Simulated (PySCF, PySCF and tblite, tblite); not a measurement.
# C₅H₉NS: a path driven as rotation about a bond, and NMR exchange, part 2 of 2

PySCF and tblite. Atoms count from 0.

## 11. Shieldings, end: PBE0/pcSseg-1

The job: settings as JSON, then the geometry in Å.

```
{"job": {"kind": "nmr", "xc": "PBE0", "basis": "pcSseg-1", "pop": false}, "charge": 0, "multiplicity": 1}
C     -1.779037    -1.129441     0.371545
N     -0.669508    -0.237104     0.161673
C     -0.817859     0.723096    -0.891297
C      0.414860    -0.296729     0.938291
C      1.635766     0.308394     0.760813
C      2.278754     0.722201    -0.412858
S      1.994139     0.216543    -1.961658
H     -1.937661    -1.744818    -0.517709
H     -2.694287    -0.563910     0.566905
H     -1.584473    -1.787448     1.215816
H     -0.307529     0.406116    -1.811811
H     -0.362453     1.667332    -0.588480
H     -1.875492     0.876508    -1.095918
H      0.264336    -0.836675     1.867796
H      2.233764     0.400771     1.660594
H      3.167231     1.333075    -0.273971
```

The log of the run:

```text
coarse grid: 13696 points
cycle   1  E = -648.2512168426  dE =  9.754e-01  |g| = 4.194e-01  |ddm| = 3.636e+00
cycle   2  E = -648.1291752856  dE =  1.220e-01  |g| = 7.884e-01  |ddm| = 1.656e+00
cycle   3  E = -648.3111930182  dE = -1.820e-01  |g| = 1.193e-01  |ddm| = 1.095e+00
cycle   4  E = -648.3145189363  dE = -3.326e-03  |g| = 4.482e-02  |ddm| = 1.605e-01
cycle   5  E = -648.3150464331  dE = -5.275e-04  |g| = 1.532e-02  |ddm| = 7.582e-02
cycle   6  E = -648.3151032667  dE = -5.683e-05  |g| = 6.500e-03  |ddm| = 2.712e-02
cycle   7  E = -648.3151143209  dE = -1.105e-05  |g| = 1.858e-03  |ddm| = 8.672e-03
cycle   8  E = -648.3151151419  dE = -8.210e-07  |g| = 4.903e-04  |ddm| = 2.013e-03
final grid: 127128 points
cycle   9  E = -648.3576030614  dE = -3.132e-05  |g| = 1.049e-02  |ddm| = 3.448e-02
cycle  10  E = -648.3575375606  dE =  6.550e-05  |g| = 1.799e-02  |ddm| = 3.176e-02
cycle  11  E = -648.3576316728  dE = -9.411e-05  |g| = 2.290e-03  |ddm| = 2.542e-02
cycle  12  E = -648.3576331776  dE = -1.505e-06  |g| = 2.447e-04  |ddm| = 3.090e-03
cycle  13  E = -648.3576331912  dE = -1.359e-08  |g| = 1.010e-04  |ddm| = 3.822e-04
cycle  14  E = -648.3576331929  dE = -1.759e-09  |g| = 5.001e-05  |ddm| = 1.125e-04
cycle  15  E = -648.3576331936  dE = -6.514e-10  |g| = 1.563e-05  |ddm| = 7.553e-05
converged SCF energy = -648.3576331936

GIAO shielding tensors (ppm)
atom      isotropic    diamagn.    paramagn.     s11        s22        s33       span
  0 C      140.169     244.722    -104.552    107.108    126.333    187.067     79.958
  1 N      141.248     330.562    -189.314     57.000    149.493    217.250    160.250
  2 C      139.183     248.213    -109.031    112.220    132.452    172.876     60.656
  3 C       33.269     254.184    -220.915    -57.732     35.504    122.035    179.767
  4 C       69.613     255.833    -186.220    -32.509     92.738    148.610    181.119
  5 C      -32.516     253.988    -286.505   -169.533    -82.294    154.278    323.810
  6 S     -310.512    1057.916   -1368.428  -1501.709   -123.042    693.215   2194.924
  7 H       28.465      28.611      -0.146     23.612     26.681     35.102     11.490
  8 H       28.469      28.813      -0.344     24.823     25.845     34.739      9.917
  9 H       28.794      29.409      -0.614     24.723     27.284     34.375      9.652
 10 H       27.063      29.271      -2.208     22.193     25.427     33.567     11.374
 11 H       30.173      31.353      -1.180     25.388     27.631     37.502     12.114
 12 H       28.717      30.712      -1.995     23.991     28.310     33.850      9.858
 13 H       25.019      31.937      -6.918     20.817     25.236     29.005      8.189
 14 H       25.398      30.522      -5.124     22.811     25.415     27.968      5.157
 15 H       21.577      27.660      -6.083     18.856     19.038     26.837      7.981
```

Run time: 21 s. Hardware: 1 thread of Intel Xeon Platinum 8375C at 2.90GHz, shared host; peak memory 0.79 GiB.

Key values: HOMO -5.52 eV, LUMO -1.66 eV; dipole 5.52 D.

## 12. Single-point energy, saddle of leg 1: PBE0/pcSseg-1

The job: settings as JSON, then the geometry in Å.

```
{"job": {"kind": "sp", "xc": "PBE0", "basis": "pcSseg-1", "pop": false}, "charge": 0, "multiplicity": 1}
C     -1.698755    -1.174279     0.216222
N     -0.703022    -0.143868     0.080426
C     -1.110307     1.018148    -0.668450
C      0.547184    -0.307576     0.483335
C      1.536010     0.733363     0.527506
C      2.706718     0.262834     0.034205
S      2.472836    -1.207600    -0.797625
H     -1.981789    -1.563555    -0.765488
H     -2.591201    -0.767513     0.697998
H     -1.312355    -1.993341     0.817958
H     -1.659485     0.711684    -1.560768
H     -0.229234     1.581158    -0.969203
H     -1.757712     1.658958    -0.063977
H      0.768900    -1.251872     0.961130
H      1.332954     1.718375     0.916704
H      3.679258     0.725085     0.090028
```

The log of the run:

```text
coarse grid: 13696 points
cycle   1  E = -648.2227857575  dE =  9.969e-01  |g| = 4.469e-01  |ddm| = 3.598e+00
cycle   2  E = -647.9950081901  dE =  2.278e-01  |g| = 9.777e-01  |ddm| = 1.977e+00
cycle   3  E = -648.2862226017  dE = -2.912e-01  |g| = 1.820e-01  |ddm| = 1.415e+00
cycle   4  E = -648.2938315972  dE = -7.609e-03  |g| = 7.428e-02  |ddm| = 2.789e-01
cycle   5  E = -648.2953153077  dE = -1.484e-03  |g| = 2.702e-02  |ddm| = 1.158e-01
cycle   6  E = -648.2954864758  dE = -1.712e-04  |g| = 4.425e-03  |ddm| = 3.061e-02
cycle   7  E = -648.2954914638  dE = -4.988e-06  |g| = 1.759e-03  |ddm| = 6.546e-03
final grid: 127128 points
cycle   8  E = -648.3382600880  dE = -2.535e-05  |g| = 1.084e-02  |ddm| = 3.261e-02
cycle   9  E = -648.3381694605  dE =  9.063e-05  |g| = 2.022e-02  |ddm| = 3.506e-02
cycle  10  E = -648.3382902993  dE = -1.208e-04  |g| = 2.908e-03  |ddm| = 2.835e-02
cycle  11  E = -648.3382927350  dE = -2.436e-06  |g| = 3.560e-04  |ddm| = 3.479e-03
cycle  12  E = -648.3382927634  dE = -2.846e-08  |g| = 1.832e-04  |ddm| = 5.798e-04
cycle  13  E = -648.3382927722  dE = -8.802e-09  |g| = 5.362e-05  |ddm| = 2.317e-04
cycle  14  E = -648.3382927734  dE = -1.146e-09  |g| = 1.222e-05  |ddm| = 1.140e-04
cycle  15  E = -648.3382927735  dE = -8.185e-11  |g| = 6.428e-06  |ddm| = 3.638e-05
converged SCF energy = -648.3382927735
```

Wall time 12 s (1 thread of Intel Xeon Platinum 8375C at 2.90GHz, shared host); peak memory 0.61 GiB.

This run: HOMO -5.09 eV, LUMO -1.15 eV; dipole 6.16 D.

Single-point energy, minimum 1: PBE0/pcSseg-1:

The job: settings as JSON, then the geometry in Å.

```
{"job": {"kind": "sp", "xc": "PBE0", "basis": "pcSseg-1", "pop": false}, "charge": 0, "multiplicity": 1}
C     -1.637956    -1.153420     0.174931
N     -0.745321    -0.028492     0.357638
C     -0.962327     1.026109    -0.612044
C      0.576969    -0.378250     0.569224
C      1.622135     0.685330     0.705045
C      2.460103     0.336145    -0.268082
S      1.618197    -1.039113    -0.963839
H     -1.418890    -1.694662    -0.754873
H     -2.663912    -0.791653     0.143632
H     -1.531036    -1.840617     1.012788
H     -0.757643     0.684908    -1.634361
H     -0.305324     1.862983    -0.384478
H     -1.997166     1.357694    -0.547646
H      0.661506    -1.172095     1.312090
H      1.658693     1.467864     1.440297
H      3.406610     0.710268    -0.607460
```

The log of the run:

```text
coarse grid: 13696 points
cycle   1  E = -648.2705585654  dE =  9.824e-01  |g| = 3.226e-01  |ddm| = 3.641e+00
cycle   2  E = -648.2771343218  dE = -6.576e-03  |g| = 3.068e-01  |ddm| = 6.809e-01
cycle   3  E = -648.3002158820  dE = -2.308e-02  |g| = 4.728e-02  |ddm| = 3.083e-01
cycle   4  E = -648.3005512348  dE = -3.354e-04  |g| = 2.605e-02  |ddm| = 6.345e-02
cycle   5  E = -648.3006998067  dE = -1.486e-04  |g| = 9.239e-03  |ddm| = 3.706e-02
cycle   6  E = -648.3007203717  dE = -2.056e-05  |g| = 3.661e-03  |ddm| = 1.531e-02
cycle   7  E = -648.3007236812  dE = -3.310e-06  |g| = 5.453e-04  |ddm| = 3.839e-03
final grid: 127128 points
cycle   8  E = -648.3436874906  dE = -3.436e-05  |g| = 1.004e-02  |ddm| = 3.755e-02
cycle   9  E = -648.3436549202  dE =  3.257e-05  |g| = 1.469e-02  |ddm| = 2.713e-02
cycle  10  E = -648.3437124350  dE = -5.751e-05  |g| = 2.314e-03  |ddm| = 1.997e-02
cycle  11  E = -648.3437138139  dE = -1.379e-06  |g| = 4.248e-04  |ddm| = 2.747e-03
cycle  12  E = -648.3437138524  dE = -3.851e-08  |g| = 1.631e-04  |ddm| = 4.941e-04
cycle  13  E = -648.3437138586  dE = -6.206e-09  |g| = 3.717e-05  |ddm| = 1.547e-04
cycle  14  E = -648.3437138590  dE = -3.963e-10  |g| = 8.654e-06  |ddm| = 6.714e-05
converged SCF energy = -648.3437138590
```

Wall time 11 s (1 thread of Intel Xeon Platinum 8375C at 2.90GHz, shared host); peak memory 0.62 GiB.

In short: HOMO -5.93 eV, LUMO 0.08 eV; dipole 1.89 D.

## 13. Barriers, rates and exchange

The job: settings as JSON, then the geometry in Å.

```
{"job": {"smiles": "CN(C)C=CC=S", "charge": 0, "mult": 1, "motion": "rotation", "what": "push-pull alkene", "atoms": [3, 4], "drives": [{"terms": [["t", [1, 3, 4, 5], 0.25], ["t", [1, 3, 4, 14], 0.25], ["t", [13, 3, 4, 5], 0.25], ["t", [13, 3, 4, 14], 0.25]], "by": 180, "n": 12}], "study": "path", "level": {"kind": "nmr", "xc": "PBE0", "basis": "pcSseg-1"}, "fields": [60, 800, 900], "first": 0, "seed": 906, "kind": "path"}, "charge": 0, "multiplicity": 1}
C     -1.742089    -1.214993     0.026317
N     -0.788909    -0.137780    -0.013877
C     -1.287154     1.153178    -0.420357
C      0.514526    -0.353032     0.183978
C      1.534371     0.547052     0.065259
C      2.865266     0.180517     0.335639
S      3.380913    -1.303550     0.824912
H     -2.185959    -1.374375    -0.961027
H     -2.544162    -0.984997     0.732559
H     -1.252979    -2.133865     0.340359
H     -2.366505     1.181464    -0.285369
H     -1.058856     1.354675    -1.471438
H     -0.838941     1.937772     0.189573
H      0.786328    -1.357268     0.484921
H      1.355356     1.564619    -0.248207
H      3.621196     0.949527     0.205347
```

The log of the run:

```text
stationary points (kcal/mol above the start)
  n  kind          group   xTB      DFT    lowest mode
  0  minimum      C1       0.00     0.00      50.0
  1  saddle       C1      16.75    18.09    -273.0
  2  intermediate C1       7.20    14.15      87.8
  3  saddle       C1      22.17    25.00    -468.4
  4  minimum      C1       4.80     5.50      67.0

GFN2-xTB energies: T/K, barrier G, reaction G (kcal/mol), k forward, k back (1/s)
 150.00    21.81     5.17   5.27e-20   1.81e-12
 200.00    22.01     5.27   3.71e-12   2.14e-06
 250.00    22.22     5.37   1.96e-07    0.00967
 298.15    22.43     5.46   0.000226       2.27
 350.00    22.65     5.55     0.0525        153
 400.00    22.86     5.63       2.68    3.2e+03
 500.00    23.29     5.78        688   2.32e+05

PBE0/pcSseg-1 + D3(BJ) energies: T/K, barrier G, reaction G (kcal/mol), k forward, k back (1/s)
 150.00    24.64     5.87   3.94e-24   1.42e-15
 200.00    24.84     5.97   2.99e-15      1e-08
 250.00    25.05     6.07   6.56e-10   0.000133
 298.15    25.26     6.16    1.9e-06     0.0621
 350.00    25.48     6.25   0.000895       7.15
 400.00    25.70     6.33     0.0761        219
 500.00    26.12     6.48       39.8   2.72e+04
```

Barriers by level (kcal/mol; entropies in cal/(mol K)). Zero-point and thermal terms come from xTB in every row. ΔG‡ leaves symmetry out; the rate counts one path and all 2 saddles; effective ΔG‡, where given, is the barrier that would give that rate by Eyring's equation alone:

| level | ΔE‡ | with zero-point | ΔH‡ | ΔS‡ | ΔG‡ (298 K) | ΔE of reaction | k at 298 K (1/s) | effective ΔG‡ |
| --- | --- | --- | --- | --- | --- | --- | --- | --- |
| GFN2-xTB | 22.17 | 21.36 | 20.68 | -5.9 | 22.43 | 4.80 | 0.00023 | 22.43 |
| PBE0/pcSseg-1 + D3(BJ) | 25.01 | 24.20 | 23.51 | -5.9 | 25.26 | 5.50 | 1.9e-06 | 25.26 |

Sites that the driver pairs across this motion, and where their lines would merge (no couplings; faster rotations, inversion at nitrogen or exchange between molecules can average them sooner):

| nucleus | sites: shielding (ppm) | proton frequency (MHz) | spread (Hz) | coalescence (K) | lines at 298 K |
| --- | --- | --- | --- | --- | --- |
| 13C | C2: 149.3; C2 (end): 139.2 | 900 | 2300 | not given | – |
| 1H | H13: 23.30; H13 (end): 25.02 | 900 | 1547 | not given | – |
| 13C | C5: -38.1; C5 (end): -32.5 | 900 | 1257 | not given | – |
| 15N | N1: 153.2; N1 (end): 141.2 | 900 | 1092 | not given | – |
| 13C | C4: 74.3; C4 (end): 69.6 | 900 | 1068 | not given | – |
| 1H | H14: 25.73; H14 (end): 25.40 | 900 | 299 | not given | – |
| 1H | H10, H11, H12: 28.87; H10, H11, H12 (end): 28.65 | 900 | 194 | not given | – |
| 1H | H7, H8, H9: 28.45; H7, H8, H9 (end): 28.58 | 900 | 114 | not given | – |

A dash: the driver gave no coalescence for this row (it judged the minor form too scarce).

Rows that set an atom against itself at the end compare its shielding in the two forms.

## 14. What came out

This closing draws on all 2 parts.

```
                               quantity                               value
       barrier (PBE0/pcSseg-1 + D3(BJ))  ΔE‡ 25.0, ΔG‡(298 K) 25.3 kcal/mol
                     barrier (GFN2-xTB)                   ΔE‡ 22.2 kcal/mol
                          rate at 298 K                         1.9e-06 s⁻¹
                        end of the path         5.5 kcal/mol from the start
stages that failed or stayed incomplete                                   2
```

DFT puts the top 25.0 kcal/mol above the start (xTB: 22.2); the rate from the DFT barrier is 1.9e-06 s⁻¹ at 298 K. An error of 1.4 kcal/mol changes that rate tenfold. Bonds changed along the way.
